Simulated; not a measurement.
# MnB4: properties at the relaxed cell

An exercise on one series of results from a longer session: the logs are not shown, and one member is left open.

Computed with an electronic-structure code (DFT PBE, scalar-relativistic, plane waves, PAW, unless a step's input says otherwise).

### The system as given

The structure is monoclinic, space group P2_1/c (No. 14). The conventional cell has a = 5.434 Å, b = 5.352 Å, c = 5.467 Å, α = 90.00°, β = 114.77°, γ = 90.00°. Around Mn (site symmetry 1) lie 12 B at 2.00 to 2.31 Å. B (site symmetry 1) is surrounded by 4 B at 1.69 to 1.85 Å and 3 Mn at 2.03 to 2.22 Å. Around B (site symmetry 1) lie 4 B at 1.73 to 1.89 Å and 3 Mn at 2.00 to 2.09 Å. Around B (site symmetry 1) lie 5 B at 1.73 to 2.07 Å and 3 Mn at 2.11 to 2.19 Å. B (site symmetry 1) is surrounded by 5 B at 1.69 to 2.07 Å and 3 Mn at 2.14 to 2.31 Å.

Coordinates:

```
Mn B
1.0
     5.43381    0.00000    0.00229
     0.00000    5.35234    0.00000
    -2.29258    0.00000    4.96320
Mn B
4 16
Cartesian
  0.8355 0.0025 1.3759
  3.4520 2.6786 1.1080
  2.3057 5.3499 3.5896
  -0.3108 2.6737 3.8575
  4.4431 4.3857 0.6235
  -0.1556 1.7095 1.8604
  -1.3019 0.9667 4.3420
  3.2968 3.6428 3.1051
  0.5162 4.3557 3.1694
  1.4787 1.6796 4.2776
  2.6250 0.9966 1.7960
  1.6625 3.6728 0.6878
  2.9006 4.6539 1.6122
  1.3869 1.9777 0.8717
  0.2407 0.6985 3.3533
  1.7543 3.3746 4.0938
  -1.0467 4.6539 4.1808
  3.0416 1.9777 3.2663
  4.1879 0.6985 0.7847
  0.0996 3.3746 1.6992
```

It goes back to an entry of the Materials Project.

This cell was relaxed beforehand with the same method: volume 7.22 Å³/atom, gap on the mesh none (metal).

The first run:

The input, input.yaml:

```yaml
crystal:
  lattice:
    - [5.3789151342, 0.0, 0.0022671634]
    - [0.0, 5.2982689647, 0.0]
    - [-2.2694246826, 0.0, 4.9130650743]
  atoms:
    - { symbol: Mn, position: [0.2706675864, 0.0004602539, 0.2770944409] }
    - { symbol: Mn, position: [0.7293324136, 0.5004602539, 0.2229055591] }
    - { symbol: Mn, position: [0.7293324136, 0.9995397461, 0.7229055591] }
    - { symbol: Mn, position: [0.2706675864, 0.4995397461, 0.7770944409] }
    - { symbol: B, position: [0.8705151344, 0.8193911359, 0.1252286227] }
    - { symbol: B, position: [0.1294848656, 0.3193911359, 0.3747713773] }
    - { symbol: B, position: [0.1294848656, 0.1806088641, 0.8747713773] }
    - { symbol: B, position: [0.8705151344, 0.6806088641, 0.6252286227] }
    - { symbol: B, position: [0.3643565754, 0.8138014988, 0.6384205338] }
    - { symbol: B, position: [0.6356434246, 0.3138014988, 0.8615794662] }
    - { symbol: B, position: [0.6356434246, 0.1861985012, 0.3615794662] }
    - { symbol: B, position: [0.3643565754, 0.6861985012, 0.1384205338] }
    - { symbol: B, position: [0.6707223642, 0.8695049137, 0.3245286808] }
    - { symbol: B, position: [0.3292776358, 0.3695049137, 0.1754713192] }
    - { symbol: B, position: [0.3292776358, 0.1304950863, 0.6754713192] }
    - { symbol: B, position: [0.6707223642, 0.6304950863, 0.8245286808] }
    - { symbol: B, position: [0.162744674, 0.869501984, 0.8422853574] }
    - { symbol: B, position: [0.837255326, 0.369501984, 0.6577146426] }
    - { symbol: B, position: [0.837255326, 0.130498016, 0.1577146426] }
    - { symbol: B, position: [0.162744674, 0.630498016, 0.3422853574] }
basis:
  ecutwfc: 420
kpoints:
  mp_grid: { grid: [8, 8, 8] }
hamiltonian:
  xc: pbe
scf:
  occupations: { method: gaussian, width: 0.1 }
output:
  forces: true
  stress: true
  eigenvalues: true
  write_density: true
  write_potential: true
  elf: true
  volumetric_format: npy
relax:
  adjacent_minimum: "off"
  f_tol: 0.01
  max_steps: 30
  cell: { stress_tol: 0.1, fix: [volume] }
```

Run with:

```bash
$ dft run input.yaml --threads 8 --pin off --max-ram 22528MiB --backend cpu --events-out ev --progress --plain --runs-dir out
```

Steps of the session up to this table: Point at V/V0 = 0.97; Point at V/V0 = 1.03; The cell scaled to 0.94 of its volume; Volume × 1.06; Volume × 0.91; Point at V/V0 = 1.10; The cell scaled to 0.88 of its volume.

One of the session's tables, all rows but one given; the rest of the session is left out.

It belongs to the step «Equation of state». 

```
volume (Å³/atom)  energy above the lowest point (meV/atom)  pressure (GPa)
           6.353                                     107.5           44.22
           6.569                                      57.2           30.53
           6.786                                      24.1           18.76
           7.002                                       5.7            8.67
           7.219                                       0.0            0.00
           7.435                                         ?               ?
           7.652                                      19.6          -13.74
           7.941                                      50.8          -20.65
```

Estimate the missing values for volume (Å³/atom) = 7.435.

Worked estimate for «energy above the lowest point (meV/atom)». A straight line through the neighbours (7.219, 0.0) and (7.652, 19.6) gives 0.0 + (19.6 − 0.0) × (7.435 − 7.219) / (7.652 − 7.219) = 9.8; a parabola fitted to 4 rows on both sides gives 5.3.

As computed: energy above the lowest point (meV/atom): 5.1; pressure (GPa): -7.42. In «energy above the lowest point (meV/atom)» the line misses by +4.7 and the parabola by +0.2.

Caveats from the session: The final runs have no spin polarisation, so no magnetic state was tried and one may lie lower.

Wall time of the runs with 20 atoms in the input, where recorded: PBE fixed-volume relaxation (7 runs), 85 s to 2.8 min each; PBE cell relaxation, 2.7 min. They ran on 8 threads of Intel Xeon at 2.7 GHz. The times give a sense of scale, and aren't a controlled comparison. The hosts were shared with other jobs. The program was a development build.
